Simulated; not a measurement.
# Al2Cl2F: a trial structure relaxed

Where does this trial cell of Al2Cl2F go when cell and atoms are let free?

Computed with an electronic-structure code (DFT PBE, scalar-relativistic, plane waves, PAW, unless a step's input says otherwise).

2 further runs of the same task are left out: 1 that didn't finish, 1 set aside as unsound or not needed.

### Step 1. Starting point

Symmetry: P4/mmm, No. 123, tetragonal system. The conventional cell has a = 4.275 Å, b = 4.275 Å, c = 5.782 Å, α = 90.00°, β = 90.00°, γ = 90.00°. Around Al (site symmetry 4mm) lie 1 F at 1.54 Å. Cl (site symmetry mmm) is surrounded by 4 Al at 2.53 Å. F (site symmetry 4/mmm) has 2 Al at 1.54 Å as nearest neighbours.

As a file:

```
Al Cl F
1.0
     4.27535    0.00000    0.00000
     0.00000    4.27535    0.00000
     0.00000    0.00000    5.78225
Al Cl F
2 2 1
Direct
  0.50000 0.50000 0.73358
  0.50000 0.50000 0.26642
  0.00000 0.50000 0.50000
  0.50000 0.00000 0.50000
  0.50000 0.50000 0.00000
```

A structure generator made this guess: random cell by space group and Wyckoff sites (P4/mmm, No. 123). Lengths come from tabulated atomic sizes and are only a guess.

### Step 2. Probe: one point on a coarse mesh

The input, input.yaml:

```yaml
crystal:
  lattice:
    - [4.27534731, 0.0, 0.0]
    - [0.0, 4.27534731, 0.0]
    - [0.0, 0.0, 5.78224518]
  atoms:
    - { symbol: Al, position: [0.5, 0.5, 0.7335791] }
    - { symbol: Al, position: [0.5, 0.5, 0.2664209] }
    - { symbol: Cl, position: [0.0, 0.5, 0.5] }
    - { symbol: Cl, position: [0.5, 0.0, 0.5] }
    - { symbol: F, position: [0.5, 0.5, 0.0] }
basis:
  ecutwfc: 420
kpoints:
  mp_grid: { grid: [4, 4, 4] }
hamiltonian:
  xc: pbe
scf:
  occupations: { method: gaussian, width: 0.1 }
  lower_state_search: "off"
output:
  forces: true
  stress: true
  eigenvalues: true
```

Command:

```
dft run input.yaml --threads 1 --pin off --max-ram 2560MiB --backend cpu --events-out ev --progress --plain --runs-dir out
```

What it wrote, shortened:

```text
Warning: RAYON_NUM_THREADS=1 ignored (pool sized by the plan → 1); use --threads N
[...]
Pseudopotentials: kind: paw
Pseudopotential: Al, paw, valence charge 3, recommended cutoff 420 eV (normal), Al.paw
Pseudopotential: Cl, paw, valence charge 7, recommended cutoff 420 eV (normal), Cl.paw
Pseudopotential: F, paw, valence charge 7, recommended cutoff 420 eV (normal), F.paw
Functional definition: PBE
[...]
Crystal: 5 atoms, lattice volume = 105.691 Å³
Basis set: ecut = 420 eV, 2051 PW (Γ), exchange–correlation on 60×60×80 points (8 copies of the dense FFT grid, shifted against one another)
Bands: 19, of which v1, the nominal top of the filled ones, is band 14 counted from 1 (13 counted from 0)
Symmetry: 16 space group operations
[...]
Fermi energy:    5.855579 eV
[...]
--- Forces (eV/Å), atoms counted from 1 ---
  atom   1  Al     0.00000000     0.00000000    -7.55805768
  atom   2  Al     0.00000000     0.00000000     7.55805768
  atom   3  Cl     0.00000000    -0.00000000     0.00000000
  atom   4  Cl    -0.00000000     0.00000000     0.00000000
  atom   5  F      0.00000000     0.00000000     0.00000000
[...]
--- Stress (GPa, compression-positive) ---
       11.500658       0.000000       0.000000
        0.000000      11.500658       0.000000
        0.000000       0.000000      41.982244
  P = ⅓ Tr σ = 21.6612 GPa (216.612 kbar)
--- Band table (eV; the first three rows and the last of 18) ---
  k-point 0: bands = ["-24.8853", "-12.6786", "-10.7868", "-8.2973", "-5.4841", "-5.4841", "-1.8316", "-1.8316", "-1.7541", "0.5790", "2.1070", "2.1070", "2.4043", "4.6978", "7.4703", "7.4703", "8.8383", "10.4071", "10.8047"]
[...]
```

Run time: 3.1 s. Hardware: 1 thread of Intel Xeon at 2.70GHz, shared host; peak memory 0.36 GiB.

The probe gives pressure 21.7 GPa, largest force 7.56 eV/Å, gap on this mesh none (metal). A cheap, loose relaxation comes first.

### Step 3. Spin check on a coarse mesh

Edit input.yaml of step 2 so:

```diff
@@ -10,3 +10,3 @@
     - { symbol: Cl, position: [0.5, 0.0, 0.5] }
-    - { symbol: F, position: [0.5, 0.5, 0.0] }
+    - { symbol: F, position: [0.5, 0.5, 0.0], spin: 1.0 }
 basis:
@@ -24 +24,4 @@
   eigenvalues: true
+  populations: true
+magnetization:
+  spin_polarized: true
```

Command:

```
dft run input.yaml --threads 1 --pin off --max-ram 2560MiB --backend cpu --events-out ev --progress --plain --runs-dir out
```

What it wrote, shortened:

```text
[...]
SCF converged after 18 iterations
Magnetization: 0.0000 μB (13.5000 up, 13.5000 down)
Absolute magnetization: 0.0000 μB (∫|ρ↑−ρ↓|, with the PAW one-centre terms)
Spin contamination: 0.0000 ħ² per cell (⟨S²⟩ above its minimum at these occupations)
[...]
  k-point 0 ↑: bands = ["-24.8853", "-12.6786", "-10.7869", "-8.2973", "-5.4842", "-5.4842", "-1.8316", "-1.8316", "-1.7541", "0.5789", "2.1069", "2.1069", "2.4043", "4.6977", "7.4703", "7.4703", "8.8382", "10.4072", "10.8047"]
[...]
--- Löwdin populations: 5 sites ---
  site symbol       q [e]    m [muB]
     0     Al      2.4690     0.0000
     1     Al      2.4690     0.0000
     2     Cl      7.0826     0.0000
     3     Cl      7.0826     0.0000
     4      F      7.5086     0.0000
  spilling = 0.014379 (of n_electrons = 27.000000)
```

Run time: 13 s. Hardware: 1 thread of Intel Xeon at 2.70GHz, shared host; peak memory 0.4 GiB.

Per atom:

| atom | Löwdin electrons |
| --- | --- |
| Al1 | 2.47 |
| Al2 | 2.47 |
| Cl3 | 7.08 |
| Cl4 | 7.08 |
| F5 | 7.51 |

The Löwdin counts miss 0.39 of the 27 electrons, which the atomic orbitals do not span, so they are no charges.

The same cell is solved with trial moments on F. The largest site moment that stays is 0.00 μB and the cell's total 0.00 μB. The workflow keeps spin only above 0.25 μB on a site, so the next run goes without spin.

### Step 4. A loose first relaxation

Edit input.yaml of step 3 so:

```diff
@@ -10,3 +10,3 @@
     - { symbol: Cl, position: [0.5, 0.0, 0.5] }
-    - { symbol: F, position: [0.5, 0.5, 0.0], spin: 1.0 }
+    - { symbol: F, position: [0.5, 0.5, 0.0] }
 basis:
@@ -24,4 +24,6 @@
   eigenvalues: true
-  populations: true
-magnetization:
-  spin_polarized: true
+relax:
+  adjacent_minimum: "off"
+  f_tol: 0.04
+  max_steps: 70
+  cell: { stress_tol: 0.4 }
```

Command:

```
dft run input.yaml --threads 1 --pin off --max-ram 2560MiB --backend cpu --events-out ev --progress --plain --runs-dir out
```

What it wrote:

```text
Warning: RAYON_NUM_THREADS=1 ignored (pool sized by the plan → 1); use --threads N
Engine: dft, x86_64-unknown-linux-gnu
Pseudopotentials: kind: paw
Pseudopotential: Al, paw, valence charge 3, recommended cutoff 420 eV (normal), Al.paw
Pseudopotential: Cl, paw, valence charge 7, recommended cutoff 420 eV (normal), Cl.paw
Pseudopotential: F, paw, valence charge 7, recommended cutoff 420 eV (normal), F.paw
Functional definition: PBE
  parameter kappa = 0.804
  parameter beta = 0.06672455060314922
  exchange = pbe_x(kappa = kappa, mu = beta*pi^2/3)
  correlation = pbe_c(beta = beta)
Crystal: 5 atoms, lattice volume = 105.691 Å³
Basis set: ecut = 420 eV, 2051 PW (Γ), exchange–correlation on 60×60×80 points (8 copies of the dense FFT grid, shifted against one another)
Bands: 19, of which v1, the nominal top of the filled ones, is band 14 counted from 1 (13 counted from 0)
Symmetry: 16 space group operations
Space group: P4/mmm (ITA 123), of the structure as read, at distance tolerance 4.7e-5 Å
k-points: 18 of 64
Non-local potential: Al, projectors of the file, l = 0: 2, l = 1: 2, l = 2: 1
Non-local potential: Cl, projectors of the file, l = 0: 2, l = 1: 2, l = 2: 2
Non-local potential: F, projectors of the file, l = 0: 2, l = 1: 2, l = 2: 1
PAW form: soft (Blöchl's): semilocal exchange-correlation on the pseudo side does not see the compensation charge
PAW one-centre angular grid: Al, 110 points (default); XC on 64 Gauss nodes
PAW one-centre angular grid: Cl, 110 points (default); XC on 64 Gauss nodes
PAW one-centre angular grid: F, 110 points (default); XC on 64 Gauss nodes
Initial density: superposition of atomic densities (neutral atoms: chi_scale 0, normalization atom), corrected by the library's trained network
Initial wavefunctions: pseudopotential atomic-orbital guess
Functional: x = pbe(κ = 0.804, μ = 0.2195149727645171), c = pbe(β = 0.06672455060314922)
SCF iter   1: F=—  HF=-4040.847808 eV  |F-HF|=—  |Δ(HF+E_count)|=         —  Δρ=7.18e-3  dr2=1.04e-1  ethr=1.77e-3  ⟨swp⟩=6.4  Hψ=1955  notcnv=0
preconditioner: auto → LDOS  [metal: Δε(μ)=0.026 eV  Ē_g=11.496 eV  σ=0.100 eV  W_gap=0.14  n_scr=18 (ndim 8)  ℏωp=18.1 eV  f_vac=0.087  D(μ)=2.97/eV (n_scr^D=20)  β→1.0]
SCF iter   2: F=—  HF=-4040.822958 eV  |F-HF|=—  |Δ(HF+E_count)|=   2.48e-2  Δρ=4.48e-3  dr2=1.14e-2  ethr=3.86e-4  ⟨swp⟩=3.0  Hψ=805  notcnv=0  defer=22
SCF iter   3: F=—  HF=-4040.829609 eV  |F-HF|=—  |Δ(HF+E_count)|=   6.65e-3  Δρ=1.32e-3  dr2=2.99e-3  ethr=4.23e-5  ⟨swp⟩=2.0  Hψ=624  notcnv=0  defer=22
SCF iter   4: F=—  HF=-4040.830129 eV  |F-HF|=—  |Δ(HF+E_count)|=   5.20e-4  Δρ=7.93e-4  dr2=7.14e-4  ethr=1.11e-5  ⟨swp⟩=2.0  Hψ=555  notcnv=0  defer=22
SCF iter   5: F=—  HF=-4040.830088 eV  |F-HF|=—  |Δ(HF+E_count)|=   4.08e-5  Δρ=1.24e-4  dr2=3.14e-5  ethr=2.64e-6  ⟨swp⟩=2.2  Hψ=498  notcnv=0  defer=22
SCF iter   6: F=—  HF=-4040.830788 eV  |F-HF|=—  |Δ(HF+E_count)|=   7.00e-4  Δρ=3.51e-5  dr2=1.87e-6  ethr=1.16e-7  ⟨swp⟩=2.0  Hψ=563  notcnv=0  defer=22
SCF iter   7: F=—  HF=-4040.830790 eV  |F-HF|=—  |Δ(HF+E_count)|=   2.21e-6  Δρ=8.88e-6  dr2=1.12e-7  ethr=6.94e-9  ⟨swp⟩=2.0  Hψ=435  notcnv=0  defer=22
SCF iter   8: F=-4040.830790 eV  HF=-4040.830790 eV  |F-HF|=9.73e-9  |Δ(HF+E_count)|=   1.74e-7  Δρ=2.14e-6  dr2=5.85e-9  ethr=3.70e-10  ⟨swp⟩=9.4  Hψ=1668  notcnv=0
SCF 1 converged in 8 iterations: F = -4040.830790 eV  dr2 = 5.85e-9
relax step   1: F+E_penalty+E_count = -4040.83079013 eV  Δ(F+E_penalty+E_count) = +0.000e0 eV  max|allowed force component| = 7.558e0 eV/Å  Δτ_max = 0.0000 Å  P = +21.661 GPa  Ω = 105.691 Å³  (8 SCF iters, dr2 threshold 1.00e-7 eV, accepted)
Crystal: 5 atoms, lattice volume = 118.564 Å³
Basis set: ecut = 420 eV, 2347 PW (Γ), exchange–correlation on 60×60×80 points (8 copies of the dense FFT grid, shifted against one another)
Initial density: handed on by an earlier stage of this run
Initial wavefunctions: those handed on with the density
iter 1 solved again at ethr=2.47e-4 eV; its pass at ethr=3.10e-3 eV (dr2=6.66e-2 eV) is discarded
SCF iter   1: F=—  HF=-4042.441555 eV  |F-HF|=—  |Δ(HF+E_count)|=         —  Δρ=9.89e-3  dr2=6.55e-2  ethr=2.47e-4  ⟨swp⟩=1.0  Hψ=2084  notcnv=0
preconditioner: auto → LDOS  [metal: Δε(μ)=0.032 eV  Ē_g=11.033 eV  σ=0.100 eV  W_gap=0.18  n_scr=18 (ndim 8)  ℏωp=17.1 eV  f_vac=0.132  D(μ)=2.92/eV (n_scr^D=18)  β→1.0]
SCF iter   2: F=—  HF=-4042.421200 eV  |F-HF|=—  |Δ(HF+E_count)|=   2.04e-2  Δρ=4.71e-3  dr2=1.25e-2  ethr=2.43e-4  ⟨swp⟩=2.0  Hψ=684  notcnv=0
SCF iter   3: F=—  HF=-4042.423095 eV  |F-HF|=—  |Δ(HF+E_count)|=   1.89e-3  Δρ=8.04e-4  dr2=5.65e-4  ethr=4.63e-5  ⟨swp⟩=2.0  Hψ=682  notcnv=0
SCF iter   4: F=—  HF=-4042.423244 eV  |F-HF|=—  |Δ(HF+E_count)|=   1.49e-4  Δρ=1.44e-4  dr2=4.53e-5  ethr=2.09e-6  ⟨swp⟩=2.0  Hψ=549  notcnv=0
SCF iter   5: F=—  HF=-4042.424738 eV  |F-HF|=—  |Δ(HF+E_count)|=   1.49e-3  Δρ=4.11e-5  dr2=4.01e-6  ethr=1.68e-7  ⟨swp⟩=2.2  Hψ=534  notcnv=0
SCF iter   6: F=—  HF=-4042.424745 eV  |F-HF|=—  |Δ(HF+E_count)|=   6.87e-6  Δρ=1.25e-5  dr2=5.02e-7  ethr=1.85e-9  ⟨swp⟩=8.1  Hψ=1742  notcnv=0
SCF iter   7: F=-4042.424746 eV  HF=-4042.424746 eV  |F-HF|=2.35e-8  |Δ(HF+E_count)|=   9.01e-7  Δρ=4.89e-6  dr2=5.03e-8  ethr=1.85e-9  ⟨swp⟩=6.2  Hψ=1472  notcnv=0
SCF 2 converged in 7 iterations: F = -4042.424746 eV  dr2 = 5.03e-8
relax step   2: F+E_penalty+E_count = -4042.42474557 eV  Δ(F+E_penalty+E_count) = -1.594e0 eV  max|allowed force component| = 4.622e0 eV/Å  Δτ_max = 0.0495 Å  P = +12.638 GPa  Ω = 118.564 Å³  energy of the carried Pulay correction = -7.723e-3 eV  (7 SCF iters, dr2 threshold 5.00e-7 eV, accepted)
Crystal: 5 atoms, lattice volume = 135.589 Å³
Basis set: ecut = 420 eV, 2637 PW (Γ), exchange–correlation on 60×60×80 points (8 copies of the dense FFT grid, shifted against one another)
iter 1 solved again at ethr=3.78e-4 eV; its pass at ethr=3.10e-3 eV (dr2=1.02e-1 eV) is discarded
SCF iter   1: F=—  HF=-4043.679494 eV  |F-HF|=—  |Δ(HF+E_count)|=         —  Δρ=9.76e-3  dr2=1.00e-1  ethr=3.78e-4  ⟨swp⟩=1.0  Hψ=2036  notcnv=0
preconditioner: auto → LDOS  [metal: Δε(μ)=0.039 eV  Ē_g=10.356 eV  σ=0.100 eV  W_gap=0.21  n_scr=20 (ndim 8)  ℏωp=15.9 eV  f_vac=0.207  D(μ)=3.13/eV (n_scr^D=18)  β→1.0]
SCF iter   2: F=—  HF=-4043.645065 eV  |F-HF|=—  |Δ(HF+E_count)|=   3.44e-2  Δρ=3.76e-3  dr2=1.12e-2  ethr=3.71e-4  ⟨swp⟩=2.4  Hψ=693  notcnv=0
SCF iter   3: F=—  HF=-4043.646469 eV  |F-HF|=—  |Δ(HF+E_count)|=   1.40e-3  Δρ=8.28e-4  dr2=8.61e-4  ethr=4.16e-5  ⟨swp⟩=2.0  Hψ=717  notcnv=0  defer=4
SCF iter   4: F=—  HF=-4043.646452 eV  |F-HF|=—  |Δ(HF+E_count)|=   1.70e-5  Δρ=1.26e-4  dr2=5.12e-5  ethr=3.19e-6  ⟨swp⟩=2.0  Hψ=507  notcnv=0  defer=6
SCF iter   5: F=—  HF=-4043.646860 eV  |F-HF|=—  |Δ(HF+E_count)|=   4.07e-4  Δρ=3.81e-5  dr2=3.71e-6  ethr=1.90e-7  ⟨swp⟩=2.0  Hψ=567  notcnv=0  defer=6
SCF iter   6: F=-4043.646860 eV  HF=-4043.646860 eV  |F-HF|=2.80e-7  |Δ(HF+E_count)|=   4.49e-7  Δρ=1.66e-5  dr2=4.88e-7  ethr=1.85e-9  ⟨swp⟩=7.8  Hψ=1598  notcnv=0
SCF 3 converged in 6 iterations: F = -4043.646860 eV  dr2 = 4.88e-7
relax step   3: F+E_penalty+E_count = -4043.64685986 eV  Δ(F+E_penalty+E_count) = -1.222e0 eV  max|allowed force component| = 1.746e0 eV/Å  Δτ_max = 0.0599 Å  P = +4.500 GPa  Ω = 135.589 Å³  energy of the carried Pulay correction = -1.668e-2 eV  (6 SCF iters, dr2 threshold 5.00e-7 eV, accepted)
[... from here on, the SCF cycles and remarks between the steps are left out ...]
relax step   4: F+E_penalty+E_count = -4043.94336897 eV  Δ(F+E_penalty+E_count) = -2.965e-1 eV  max|allowed force component| = 7.329e-1 eV/Å  Δτ_max = 0.0500 Å  P = +0.440 GPa  Ω = 148.921 Å³  energy of the carried Pulay correction = -2.287e-2 eV  (7 SCF iters, dr2 threshold 5.00e-7 eV, accepted)
relax step   5: F+E_penalty+E_count = -4043.96816691 eV  Δ(F+E_penalty+E_count) = -2.480e-2 eV  max|allowed force component| = 2.590e-2 eV/Å  Δτ_max = 0.0402 Å  P = -0.259 GPa  Ω = 151.425 Å³  energy of the carried Pulay correction = -2.397e-2 eV  (6 SCF iters, dr2 threshold 5.00e-7 eV, accepted)
relax step   6: F+E_penalty+E_count = -4043.97114227 eV  Δ(F+E_penalty+E_count) = -2.975e-3 eV  max|allowed force component| = 5.065e-3 eV/Å  Δτ_max = 0.0039 Å  P = +0.065 GPa  Ω = 150.064 Å³  energy of the carried Pulay correction = -2.338e-2 eV  (5 SCF iters, dr2 threshold 4.05e-7 eV, accepted)
relax step   7: F+E_penalty+E_count = -4044.23276408 eV  Δ(F+E_penalty+E_count) = -2.616e-1 eV  max|allowed force component| = 3.430e-2 eV/Å  Δτ_max = 0.0000 Å  P = +2.152 GPa  Ω = 150.064 Å³  stress off target by 2.43e0 GPa  SCF on the basis re-selected at this cell (its energy is not comparable with the rows above)  (7 SCF iters)
relax step   8: F+E_penalty+E_count = -4044.31762598 eV  Δ(F+E_penalty+E_count) = -8.486e-2 eV  max|allowed force component| = 1.146e-1 eV/Å  Δτ_max = 0.0119 Å  P = +0.717 GPa  Ω = 158.998 Å³  energy of the carried Pulay correction = -6.479e-3 eV  (5 SCF iters, dr2 threshold 5.00e-7 eV, accepted)
relax step   9: F+E_penalty+E_count = -4044.31114727 eV  Δ(F+E_penalty+E_count) = +6.479e-3 eV  max|allowed force component| = 2.961e-2 eV/Å  Δτ_max = 0.0062 Å  P = -0.627 GPa  Ω = 168.850 Å³  energy of the carried Pulay correction = -1.762e-2 eV  (6 SCF iters, dr2 threshold 5.00e-7 eV, accepted)
relax step  10: F+E_penalty+E_count = -4044.32581687 eV  Δ(F+E_penalty+E_count) = -1.467e-2 eV  max|allowed force component| = 8.815e-3 eV/Å  Δτ_max = 0.0020 Å  P = -0.023 GPa  Ω = 164.376 Å³  energy of the carried Pulay correction = -1.213e-2 eV  (5 SCF iters, dr2 threshold 5.00e-7 eV, accepted)
iter 1 solved again at ethr=6.07e-7 eV; its pass at ethr=3.10e-3 eV (dr2=1.64e-4 eV) is discarded
SCF iter   1: F=—  HF=-4044.341017 eV  |F-HF|=—  |Δ(HF+E_count)|=         —  Δρ=5.49e-4  dr2=7.89e-5  ethr=6.07e-7  ⟨swp⟩=3.2  Hψ=2866  notcnv=0
preconditioner: auto → LDOS  [insulator: Δε(μ)=0.194 eV  Ē_g=9.581 eV  σ=0.100 eV  W_gap=0.70  n_scr=28 (ndim 8)  ℏωp=14.5 eV  f_vac=0.271  D(μ)=1.27/eV (n_scr^D=2)  ε∞_Penn≈3.3  β→1.0]
SCF iter   2: F=—  HF=-4044.341336 eV  |F-HF|=—  |Δ(HF+E_count)|=   3.19e-4  Δρ=2.05e-4  dr2=3.01e-5  ethr=2.92e-7  ⟨swp⟩=2.0  Hψ=589  notcnv=0
SCF iter   3: F=—  HF=-4044.341332 eV  |F-HF|=—  |Δ(HF+E_count)|=   4.56e-6  Δρ=3.00e-5  dr2=7.33e-7  ethr=1.11e-7  ⟨swp⟩=2.0  Hψ=485  notcnv=0
SCF iter   4: F=—  HF=-4044.341334 eV  |F-HF|=—  |Δ(HF+E_count)|=   2.08e-6  Δρ=4.21e-6  dr2=2.16e-8  ethr=2.71e-9  ⟨swp⟩=2.1  Hψ=571  notcnv=0
SCF iter   5: F=-4044.341334 eV  HF=-4044.341334 eV  |F-HF|=3.04e-10  |Δ(HF+E_count)|=   9.20e-9  Δρ=1.49e-6  dr2=2.85e-9  ethr=1.19e-11  ⟨swp⟩=6.0  Hψ=1489  notcnv=0
SCF 11 converged in 5 iterations: F = -4044.341334 eV  dr2 = 2.85e-9
relax step  11: F+E_penalty+E_count = -4044.34133384 eV  Δ(F+E_penalty+E_count) = -1.552e-2 eV  max|allowed force component| = 6.736e-3 eV/Å  Δτ_max = 0.0000 Å  P = +0.033 GPa  Ω = 164.376 Å³  stress off target by 8.47e-2 GPa  SCF on the basis re-selected at this cell (its energy is not comparable with the rows above)  (5 SCF iters)
basis re-selected at this cell: Δ(F+E_penalty+E_count) = -1.552e-2 eV, ΔP = +0.056 GPa vs the last step (what re-selecting the basis moved, of the pressure what is left beyond the Pulay correction that the steps carried, after the strain that the cell walked since its last selection, with what the two solves' SCF thresholds leave and, on support functions, any second-order correction that the steps lacked; it is no measure of the basis error at this ecutwfc). This SCF's stress stands 8.47e-2 GPa from its target on what of the cell is left free (relax.cell.stress_tol is 4.00e-1 GPa) and its largest allowed force component is 6.74e-3 eV/Å (relax.f_tol is 4.00e-2 eV/Å): within both
SCF converged after 5 iterations
Free energy (F): -4044.341334 eV
Harris-Foulkes:  -4044.341334 eV  (|F-HF|=3.04e-10)
Internal energy: -4044.335014 eV  (E = F + TS)
E sigma→0 (E₀):  -4044.338174 eV
Entropy (-TS):   -0.006320 eV (-1.264 meV/atom)
Fermi energy:    1.521061 eV
--- Per-component energies (eV) ---
  E_band       = -177.078804
  E_kinetic    = 566.310990
  E_local      = -1737.431961  (includes V_loc(G=0)·N_el)
  E_nonlocal   = 152.450808
  E_hartree    = 653.035916
  E_xc         = -369.275049
  E_vxc        = -398.328404  (∫ρ·V_xc dr)
  E_paw        = -2452.680067  (= ΣΔE_a)
  E_vpaw       = -66.155366  (= ΣTr[D̂ρ^β])
  E_aug_tail   = 0.002222  (compensation charges beyond the density's cutoff)
  E_ewald      = -856.747873
  E_smearing   = -0.006320  (= −TS)
  E_closure    = -0.000000  (closes the sum)
  Σ components = -4044.341334   (vs F -4044.341334, Δ=0.00e0)
--- Forces (eV/Å), atoms counted from 1 ---
  atom   1  Al     0.00000000     0.00000000     0.00673610
  atom   2  Al     0.00000000     0.00000000    -0.00673610
  atom   3  Cl    -0.00000000    -0.00000000     0.00000000
  atom   4  Cl     0.00000000     0.00000000     0.00000000
  atom   5  F      0.00000000     0.00000000     0.00000000
  max |Σ_I F_I| component: 8.67e-19 eV/Å
--- Stress (GPa, compression-positive) ---
        0.084695      -0.000000       0.000000
       -0.000000       0.084695       0.000000
        0.000000       0.000000      -0.070573
  P = ⅓ Tr σ = 0.0329 GPa (0.329 kbar)
--- Band table (eV; the first three rows and the last of 18) ---
  k-point 0: bands = ["-24.8967", "-14.1576", "-13.6069", "-8.3563", "-5.8819", "-5.8819", "-3.5619", "-3.5619", "-3.0258", "-2.8698", "-1.9426", "-1.2391", "-1.2391", "2.4424", "3.2492", "4.2030", "4.2030", "6.2370", "6.2370"]
  k-point 1: bands = ["-24.8965", "-14.1599", "-13.6067", "-8.3532", "-5.8735", "-5.8735", "-3.5840", "-3.5840", "-3.2689", "-2.5754", "-1.9554", "-1.2386", "-1.2386", "2.0945", "3.7895", "4.2937", "4.2937", "6.1823", "6.1823"]
  k-point 2: bands = ["-24.8963", "-14.1622", "-13.6064", "-8.3499", "-5.8648", "-5.8648", "-3.6060", "-3.6060", "-3.3899", "-2.3953", "-1.9682", "-1.2381", "-1.2381", "1.8178", "4.3902", "4.3902", "4.5871", "5.9330", "6.1230"]
  k-point 17: bands = ["-24.8958", "-13.8473", "-13.8473", "-8.4706", "-5.9058", "-5.9058", "-5.7380", "-2.5755", "-2.3906", "-2.3906", "-1.8199", "-0.7232", "-0.1520", "2.1575", "3.1874", "3.1874", "5.6557", "5.6557", "5.6576"]
--- Relaxed structure (9 steps of the walk, 9 accepted, 2 SCFs on fresh bases) ---
  F+E_penalty+E_count = -4044.34133384 eV   max|allowed force component| = 6.736e-3 eV/Å   (the final SCF, on the basis selected at the relaxed cell)
  cell:  # Å, volume = 164.3762 Å³
    - [5.12700707632687, -5.224603932475023e-34, 0.0]
    - [-1.2190742509108384e-33, 5.12700707632687, 0.0]
    - [0.0, 0.0, 6.253325050031921]
  atoms:
    - { symbol: Al, position: [0.5, 0.5, 0.6984030992498143] }
    - { symbol: Al, position: [0.5, 0.5, 0.3015969007501861] }
    - { symbol: Cl, position: [2.3386780496544764e-34, 0.5, 0.5] }
    - { symbol: Cl, position: [0.5, 5.805541041982553e-34, 0.5] }
    - { symbol: F, position: [0.5, 0.5, 0.0] }
```

Wall time 47 s (1 thread of Intel Xeon at 2.70GHz, shared host); peak memory 0.42 GiB.

The steps of the relaxation:

```csv
step,energy from step 1 (eV/cell),largest force component (eV/Å),pressure (GPa),volume (Å³)
1,0.0000,7.5581,21.66,105.69
2,-1.5940,4.6216,12.64,118.56
3,-2.8161,1.7463,4.50,135.59
4,-3.1126,0.7329,0.44,148.92
5,-3.1374,0.0259,-0.26,151.42
6,-3.1404,0.0051,0.07,150.06
7,-3.4020,0.0343,2.15,150.06
8,-3.4868,0.1146,0.72,159.00
9,-3.4804,0.0296,-0.63,168.85
10,-3.4950,0.0088,-0.02,164.38
11,-3.5105,0.0067,0.03,164.38
```

Step 1 is the start. Steps 7, 11 each repeat the geometry before them on a plane-wave basis chosen anew, so the energy can jump there without any move. The walk judges its steps with a correction for the finite basis (Pulay term) that this column leaves out, so accepted steps can climb here and lower ones be refused.

|  | before | after | change |
| --- | --- | --- | --- |
| a (Å) | 4.275 | 5.127 | +19.9 % |
| b (Å) | 4.275 | 5.127 | +19.9 % |
| c (Å) | 5.782 | 6.253 | +8.1 % |
| volume (Å³/atom) | 21.14 | 32.88 | +55.5 % |
| shortest distance (Å) | 1.541 | 1.886 | +22.4 % |
| space group (0.01 Å) | P4/mmm | P4/mmm | same |

The run keeps the 16 symmetry operations of the start, so it could not have lowered the symmetry.

[end of part 1 of 4]
